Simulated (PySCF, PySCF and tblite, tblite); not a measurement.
# C₁₃H₆ClF₃OS₃: conformers and averaged spectra, part 4 of 4

PySCF and tblite. Atoms count from 0. The steps go on from the part before.

## (15) Shieldings, conformer 5: WP04/6-31G*

The job: settings as JSON, then the geometry in Å.

```
{"job": {"xc": "WP04", "basis": "6-31G*", "kind": "nmr", "pop": false}, "charge": 0, "multiplicity": 1}
C      5.678276     1.061416     1.628448
O      4.340913     0.611411     1.698156
C      3.559209     0.779573     0.611070
C      2.209652     0.345865     0.645693
C      1.521730     0.571857    -0.514572
C      0.160202     0.259080    -0.800928
C     -0.534923     0.482696    -1.962652
C     -1.861595     0.039088    -1.883444
F     -2.688285     0.109559    -2.932378
C     -2.218106    -0.519830    -0.676755
C     -3.470791    -1.070976    -0.248928
S     -3.482945    -2.445022     0.831281
C     -5.210013    -2.443749     0.831080
F     -5.870052    -3.349459     1.544634
C     -5.755800    -1.466818     0.067563
C     -4.753539    -0.676862    -0.544989
Cl    -5.146802     0.689465    -1.496679
S     -0.846239    -0.505313     0.394060
S      2.526871     1.338976    -1.712028
C      3.859011     1.334124    -0.604583
F      5.028124     1.853107    -1.011898
H      5.728133     2.139982     1.456460
H      6.233464     0.544824     0.840971
H      6.115744     0.826454     2.596559
H      1.779818    -0.117165     1.514522
H     -0.112378     0.936069    -2.840422
H     -6.809575    -1.301926    -0.052045
```

The program printed:

```text
coarse grid: 28680 points
cycle   1  E = -2562.1991135855  dE =  4.249e+00  |g| = 1.375e+00  |ddm| = 6.559e+00
cycle   2  E = -2561.4543684090  dE =  7.447e-01  |g| = 2.377e+00  |ddm| = 3.259e+00
cycle   3  E = -2562.5012315615  dE = -1.047e+00  |g| = 4.310e-01  |ddm| = 2.474e+00
cycle   4  E = -2562.5414185564  dE = -4.019e-02  |g| = 1.684e-01  |ddm| = 6.058e-01
cycle   5  E = -2562.5468438808  dE = -5.425e-03  |g| = 7.743e-02  |ddm| = 2.600e-01
cycle   6  E = -2562.5482447242  dE = -1.401e-03  |g| = 3.185e-02  |ddm| = 1.146e-01
cycle   7  E = -2562.5485010574  dE = -2.563e-04  |g| = 7.952e-03  |ddm| = 3.965e-02
cycle   8  E = -2562.5485153935  dE = -1.434e-05  |g| = 3.204e-03  |ddm| = 1.233e-02
cycle   9  E = -2562.5485179635  dE = -2.570e-06  |g| = 9.759e-04  |ddm| = 4.335e-03
final grid: 270944 points
cycle  10  E = -2562.3037990092  dE = -5.450e-05  |g| = 1.490e-02  |ddm| = 5.713e-02
cycle  11  E = -2562.3036978062  dE =  1.012e-04  |g| = 2.563e-02  |ddm| = 3.941e-02
cycle  12  E = -2562.3038488107  dE = -1.510e-04  |g| = 2.961e-03  |ddm| = 2.840e-02
cycle  13  E = -2562.3038510272  dE = -2.216e-06  |g| = 9.794e-04  |ddm| = 4.321e-03
cycle  14  E = -2562.3038512527  dE = -2.255e-07  |g| = 3.185e-04  |ddm| = 1.329e-03
cycle  15  E = -2562.3038512746  dE = -2.193e-08  |g| = 1.380e-04  |ddm| = 4.661e-04
cycle  16  E = -2562.3038512794  dE = -4.740e-09  |g| = 4.588e-05  |ddm| = 1.970e-04
cycle  17  E = -2562.3038512799  dE = -5.311e-10  |g| = 1.256e-05  |ddm| = 6.287e-05
converged SCF energy = -2562.3038512799

GIAO shielding tensors (ppm)
atom      isotropic    diamagn.    paramagn.     s11        s22        s33       span
  0 C      129.588     236.239    -106.651    106.388    106.453    175.922     69.534
  1 O      242.649     395.165    -152.517    148.030    288.284    291.632    143.602
  2 C       56.645     260.566    -203.921     11.656     52.633    105.646     93.990
  3 C       78.348     268.723    -190.375     22.047     66.829    146.169    124.122
  4 C       64.101     261.901    -197.801     -0.200     54.991    137.511    137.710
  5 C       51.680     267.611    -215.931     -9.136     27.535    136.642    145.778
  6 C       80.910     265.268    -184.359     29.320     67.531    145.877    116.557
  7 C       40.639     258.048    -217.409     -2.248     47.507     76.658     78.906
  8 F      302.364     471.368    -169.004    208.955    300.926    397.210    188.254
  9 C       71.644     272.709    -201.065     26.668     57.741    130.523    103.855
 10 C       66.614     262.639    -196.024      7.991     71.092    120.760    112.769
 11 S      327.727    1063.926    -736.198    219.990    372.650    390.541    170.551
 12 C       24.383     271.865    -247.482    -35.505     36.267     72.386    107.892
 13 F      308.621     462.950    -154.329    232.953    298.089    394.821    161.868
 14 C       81.250     256.018    -174.768     29.649     74.528    139.572    109.924
 15 C       63.841     261.637    -197.796     12.242     66.236    113.046    100.803
 16 Cl     722.260    1148.794    -426.534    493.775    704.783    968.221    474.446
 17 S      341.433    1068.938    -727.505    202.645    383.550    438.105    235.460
 18 S      363.917    1061.833    -697.916    238.382    405.700    447.669    209.287
 19 C       38.852     272.226    -233.374      8.201     40.025     68.329     60.128
 20 F      341.121     466.489    -125.368    298.563    323.536    401.265    102.702
 21 H       28.625      24.983       3.642     24.879     27.463     33.534      8.655
 22 H       28.616      24.713       3.903     24.837     27.503     33.509      8.672
 23 H       28.913      25.241       3.672     24.756     27.415     34.568      9.812
 24 H       26.607      39.639     -13.032     21.578     26.584     31.658     10.080
 25 H       26.547      32.885      -6.337     21.596     27.263     30.783      9.186
 26 H       26.819      22.347       4.473     22.794     28.593     29.071      6.277
```

It took 3 min on 1 thread of Arm Neoverse V1, shared host; peak memory 2.2 GiB.

This run: HOMO -6.87 eV, LUMO -3.89 eV; dipole 2.43 D.

## (16) Single-point energy, conformer 5: B3LYP/6-31G*

The job, as its differences from that of step 15:

```diff
@@ -1,2 +1,2 @@
-{"job": {"xc": "WP04", "basis": "6-31G*", "kind": "nmr", "pop": false}, "charge": 0, "multiplicity": 1}
+{"job": {"xc": "B3LYP", "basis": "6-31G*", "kind": "sp"}, "charge": 0, "multiplicity": 1}
 C      5.678276     1.061416     1.628448
```

The program printed:

```text
coarse grid: 28680 points
cycle   1  E = -2528.3790285833  dE =  4.520e+00  |g| = 9.764e-01  |ddm| = 6.349e+00
cycle   2  E = -2528.0699444799  dE =  3.091e-01  |g| = 1.586e+00  |ddm| = 2.289e+00
cycle   3  E = -2528.5487329643  dE = -4.788e-01  |g| = 2.362e-01  |ddm| = 1.621e+00
cycle   4  E = -2528.5601219307  dE = -1.139e-02  |g| = 1.055e-01  |ddm| = 3.569e-01
cycle   5  E = -2528.5624950060  dE = -2.373e-03  |g| = 3.357e-02  |ddm| = 1.427e-01
cycle   6  E = -2528.5627422006  dE = -2.472e-04  |g| = 1.438e-02  |ddm| = 5.205e-02
cycle   7  E = -2528.5627939208  dE = -5.172e-05  |g| = 3.541e-03  |ddm| = 1.833e-02
cycle   8  E = -2528.5627966936  dE = -2.773e-06  |g| = 1.330e-03  |ddm| = 5.422e-03
final grid: 270944 points
cycle   9  E = -2528.3769587507  dE = -2.673e-05  |g| = 1.097e-02  |ddm| = 4.107e-02
cycle  10  E = -2528.3769077877  dE =  5.096e-05  |g| = 1.868e-02  |ddm| = 2.935e-02
cycle  11  E = -2528.3769835794  dE = -7.579e-05  |g| = 2.811e-03  |ddm| = 2.160e-02
cycle  12  E = -2528.3769856577  dE = -2.078e-06  |g| = 6.662e-04  |ddm| = 3.853e-03
cycle  13  E = -2528.3769857653  dE = -1.076e-07  |g| = 1.822e-04  |ddm| = 9.474e-04
cycle  14  E = -2528.3769857723  dE = -7.009e-09  |g| = 7.200e-05  |ddm| = 2.478e-04
cycle  15  E = -2528.3769857734  dE = -1.127e-09  |g| = 2.817e-05  |ddm| = 1.020e-04
cycle  16  E = -2528.3769857737  dE = -2.101e-10  |g| = 5.242e-06  |ddm| = 3.729e-05
converged SCF energy = -2528.3769857737
```

Run time: 86 s. Hardware: 1 thread of Arm Neoverse V1, shared host; peak memory 1.6 GiB.

Key values: HOMO -5.32 eV, LUMO -1.87 eV; dipole 2.31 D.

## (17) Boltzmann average: properties at WP04/6-31G*

The job: settings as JSON, then the geometry in Å.

```
{"job": {"study": "conf", "smiles": "COc1cc(-c2cc(F)c(-c3sc(F)cc3Cl)s2)sc1F", "search": {"seed": 8353, "n_embed": 150, "ff_keep": 22, "window": 3.0, "nmax": 6, "temps": [220, 260, 298.15, 340, 380], "t_ref": 298.15, "order": 0.0005}, "level": {"nmr": {"xc": "WP04", "basis": "6-31G*"}, "sp": {"xc": "B3LYP", "basis": "6-31G*"}}, "kind": "conf"}, "charge": 0, "multiplicity": 1}
C     -5.852672    -0.571090    -0.964481
O     -4.460850    -0.776318    -1.092301
C     -3.640367    -0.062832    -0.292492
C     -2.237350    -0.240992    -0.392121
C     -1.513308     0.537479     0.468889
C     -0.097790     0.596195     0.619184
C      0.629128     1.380276     1.481926
C      2.003161     1.167632     1.351235
F      2.908823     1.822675     2.092653
C      2.369324     0.233285     0.402971
C      3.687430    -0.182470     0.057816
S      5.077750     0.499210     0.865796
C      6.125822    -0.484358    -0.091759
F      7.441315    -0.406049     0.079734
C      5.478756    -1.285988    -0.974339
C      4.081356    -1.107948    -0.883301
Cl     2.978576    -1.973687    -1.865746
S      0.940362    -0.404340    -0.355529
S     -2.551832     1.534563     1.450185
C     -3.944459     0.868315     0.664446
F     -5.157808     1.301572     1.042372
H     -6.125972     0.464372    -1.184667
H     -6.204234    -0.831968     0.037443
H     -6.313531    -1.231961    -1.695722
H     -1.797329    -0.930498    -1.088407
H      0.195863     2.076590     2.175846
H      5.959940    -1.965241    -1.651607
```

The program printed:

```text
conformer  sym    E(xTB)   E(DFT)   G(298.15 K)  weight  dipole/D
    1     Cs      0.000    0.000    0.000   0.5789    1.871
    2     Cs      0.988    1.078    0.978   0.1111    2.087
    3     Cs      1.324    0.989    0.907   0.1252    1.967
    4     Cs      2.602    2.180    1.969   0.0209    2.491
    5     C1      3.314    1.322    0.747   0.1640    2.313

mean shielding (ppm) by class
class atoms           220 K      260 K   298.15 K      340 K      380 K
  0 C  0            129.651    129.675    129.696    129.715    129.731
  1 O  1            243.779    244.149    244.457    244.744    244.977
  2 C  2              56.37     56.309     56.258     56.211     56.172
  3 C  3             79.069     79.204     79.317     79.423      79.51
  4 C  4             64.019     64.046     64.068     64.089     64.106
  5 C  5             53.633     53.553     53.489     53.431     53.387
  6 C  6             82.988     82.923     82.871     82.826     82.793
  7 C  7              40.46     40.446     40.436     40.427     40.419
  8 F  8            319.303    318.611    318.053    317.556    317.178
  9 C  9             69.662     69.801     69.913     70.014     70.092
 10 C  10            65.807     65.839     65.866     65.889     65.908
 11 S  11           325.019     325.14    325.238    325.326    325.394
 12 C  12             24.22     24.233     24.244     24.254     24.262
 13 F  13           311.856    311.734    311.636    311.549    311.482
 14 C  14            82.926     82.861     82.808     82.761     82.725
 15 C  15            68.075     67.915     67.784     67.668     67.578
 16 Cl 16           731.274    730.939    730.666     730.42     730.23
 17 S  17           339.721    339.867    339.983    340.084    340.161
 18 S  18           363.937    363.893    363.855    363.819    363.789
 19 C  19            38.951      38.91     38.876     38.844     38.819
 20 F  20           340.381      340.0    339.684     339.39    339.153
 21 H  21,22,23       28.73     28.736      28.74     28.745     28.748
 22 H  24            26.543     26.541      26.54     26.538     26.537
 23 H  25            26.543     26.535     26.529     26.523     26.518
 24 H  26            26.817     26.817     26.818     26.818     26.818
```

The search (ETKDG and KDG, MMFF94s, GFN2-xTB) embedded 150 structures, kept 11 distinct ones after the force field and 6 after xTB; 5 were carried on (window 3.0 kcal/mol at the search's own energies). Energies: B3LYP/6-31G* with D3(BJ).

Conformer by conformer (298 K):

| no. | group | mirror pair | ΔE xTB | ΔE DFT | ΔG | weight (%) | μ (D) | C0–O1–C2–C3 (°) | S18–C4–C5–S17 (°) | S17–C9–C10–S11 (°) | A, B, C (GHz) |
| --- | --- | --- | --- | --- | --- | --- | --- | --- | --- | --- | --- |
| 1 | Cs | no | 0.00 | 0.00 | 0.00 | 57.9 | 1.87 | -180 | 180 | -180 | 0.60, 0.09, 0.08 |
| 2 | Cs | no | 0.99 | 1.08 | 0.98 | 11.1 | 2.09 | 0 | -180 | 180 | 0.54, 0.10, 0.08 |
| 3 | Cs | no | 1.32 | 0.99 | 0.91 | 12.5 | 1.97 | 179 | 1 | 180 | 0.65, 0.09, 0.08 |
| 4 | Cs | no | 2.60 | 2.18 | 1.97 | 2.1 | 2.49 | -1 | -2 | -179 | 0.59, 0.10, 0.08 |
| 5 | C1 | yes | 3.31 | 1.32 | 0.75 | 16.4 | 2.31 | -180 | -180 | -34 | 0.54, 0.09, 0.08 |

Energies in kcal/mol. ΔG holds xTB vibrations and rotation, symmetry numbers and mirror pairs.

Weights (%) by temperature:

| no. | 220 K | 260 K | 298 K | 340 K | 380 K |
| --- | --- | --- | --- | --- | --- |
| 1 | 73.2 | 64.7 | 57.9 | 51.9 | 47.3 |
| 5 | 9.8 | 13.4 | 16.4 | 19.0 | 21.0 |
| 3 | 8.8 | 11.0 | 12.5 | 13.7 | 14.6 |
| 2 | 7.4 | 9.5 | 11.1 | 12.4 | 13.4 |
| 4 | 0.7 | 1.4 | 2.1 | 2.9 | 3.7 |

Other ways of weighting, at the same temperature:

| scheme | 1 | 5 | 3 | 2 | 4 | mean μ (D) |
| --- | --- | --- | --- | --- | --- | --- |
| DFT free energy | 58 | 16 | 13 | 11 | 2 | 1.99 |
| DFT energy, symmetry counted | 63 | 14 | 12 | 10 | 2 | 1.97 |
| DFT energy alone | 67 | 7 | 13 | 11 | 2 | 1.95 |
| xTB energy, symmetry counted | 76 | 1 | 8 | 14 | 1 | 1.92 |
| xTB free energy | 73 | 1 | 9 | 16 | 1 | 1.93 |
| lowest conformer only | 100 | 0 | 0 | 0 | 0 | 1.87 |
| equal weights | 20 | 20 | 20 | 20 | 20 | 2.15 |
| conformers found from three starts alone | 0 | 0 | 0 | 84 | 16 | 2.15 |

Shifts against references run at the same level (17O H2O 314.5, 13C TMS 186.1, 1H TMS 32.67, 19F CFCl3 194.2 ppm of shielding), by class of atoms, at 298 K:

| atoms | environment | no. 1 | no. 5 | no. 3 | average |
| --- | --- | --- | --- | --- | --- |
| C12 | aromatic carbon bearing fluorine | 161.9 | 161.7 | 161.8 | 161.8 |
| C19 | aromatic carbon bearing fluorine | 147.0 | 147.2 | 146.4 | 147.2 |
| C7 | aromatic carbon bearing fluorine | 145.6 | 145.4 | 146.1 | 145.6 |
| C5 | substituted aromatic carbon next to the ring sulfur | 132.2 | 134.4 | 132.0 | 132.6 |
| C2 | aromatic carbon bearing oxygen | 129.5 | 129.4 | 129.8 | 129.8 |
| C4 | substituted aromatic carbon next to the ring sulfur | 122.1 | 122.0 | 122.0 | 122.0 |
| C10 | substituted aromatic carbon next to the ring sulfur | 120.4 | 119.5 | 120.4 | 120.2 |
| C15 | aromatic carbon bearing chlorine | 117.6 | 122.2 | 117.7 | 118.3 |
| C9 | substituted aromatic carbon next to the ring sulfur | 116.8 | 114.4 | 115.8 | 116.2 |
| C3 | aromatic CH | 107.4 | 107.7 | 107.3 | 106.8 |
| C14 | aromatic CH | 103.0 | 104.8 | 103.0 | 103.3 |
| C6 | aromatic CH | 102.9 | 105.2 | 103.1 | 103.2 |
| C0 | methyl carbon bonded to O | 56.5 | 56.5 | 56.5 | 56.4 |
| H25 | hydrogen on an aromatic CH | 6.10 | 6.12 | 6.37 | 6.14 |
| H24 | hydrogen on an aromatic CH | 6.12 | 6.06 | 6.19 | 6.13 |
| H26 | hydrogen on an aromatic CH | 5.85 | 5.85 | 5.85 | 5.85 |
| H21, H22, H23 | hydrogen on a methyl carbon bonded to O | 3.95 | 3.95 | 3.96 | 3.93 |
| O1 | ether oxygen | 71.8 | 71.8 | 71.4 | 70.0 |
| F13 | aryl fluorine | -118.0 | -114.4 | -118.2 | -117.4 |
| F8 | aryl fluorine | -127.0 | -108.2 | -127.0 | -123.8 |
| F20 | aryl fluorine | -147.3 | -146.9 | -147.6 | -145.5 |
| S11 | aromatic ring sulfur | 325 (σ) | 328 (σ) | 325 (σ) | 325 (σ) |
| S17 | aromatic ring sulfur | 339 (σ) | 341 (σ) | 339 (σ) | 340 (σ) |
| S18 | aromatic ring sulfur | 364 (σ) | 364 (σ) | 365 (σ) | 364 (σ) |
| Cl16 | chlorine bonded to C | 732 (σ) | 722 (σ) | 731 (σ) | 731 (σ) |

Effective distances for nuclear Overhauser effects, ⟨r⁻⁶⟩^(−1/6) over all pairs of two classes (Å): H24···H25 3.34; H21···H24 3.55.

## (18) Outcome

What follows sums up all 4 parts.

```
                         quantity                                                                                            value
                       conformers                                              5; the first in weight is no. 1 (Cs), 58 % at 298 K
          root-mean-square dipole                                                                                           2.00 D
averaged 13C shifts (WP04/6-31G*)  161.8, 147.2, 145.6, 132.6, 129.8, 122.0, 120.2, 118.3, 116.2, 106.8, 103.3, 103.2 ppm and more
 averaged 1H shifts (WP04/6-31G*)                                                                       6.14, 6.13, 5.85, 3.93 ppm
averaged 19F shifts (WP04/6-31G*)                                                                       -117.4, -123.8, -145.5 ppm
```

**Reading.** At 298 K conformer 1 holds 58 % of the ensemble (73 % at 220 K, 47 % at 380 K). Among conformers over 5 %, C3 differs by 5.5 ppm, while the average moves by 0.4 ppm from 220 to 380 K.
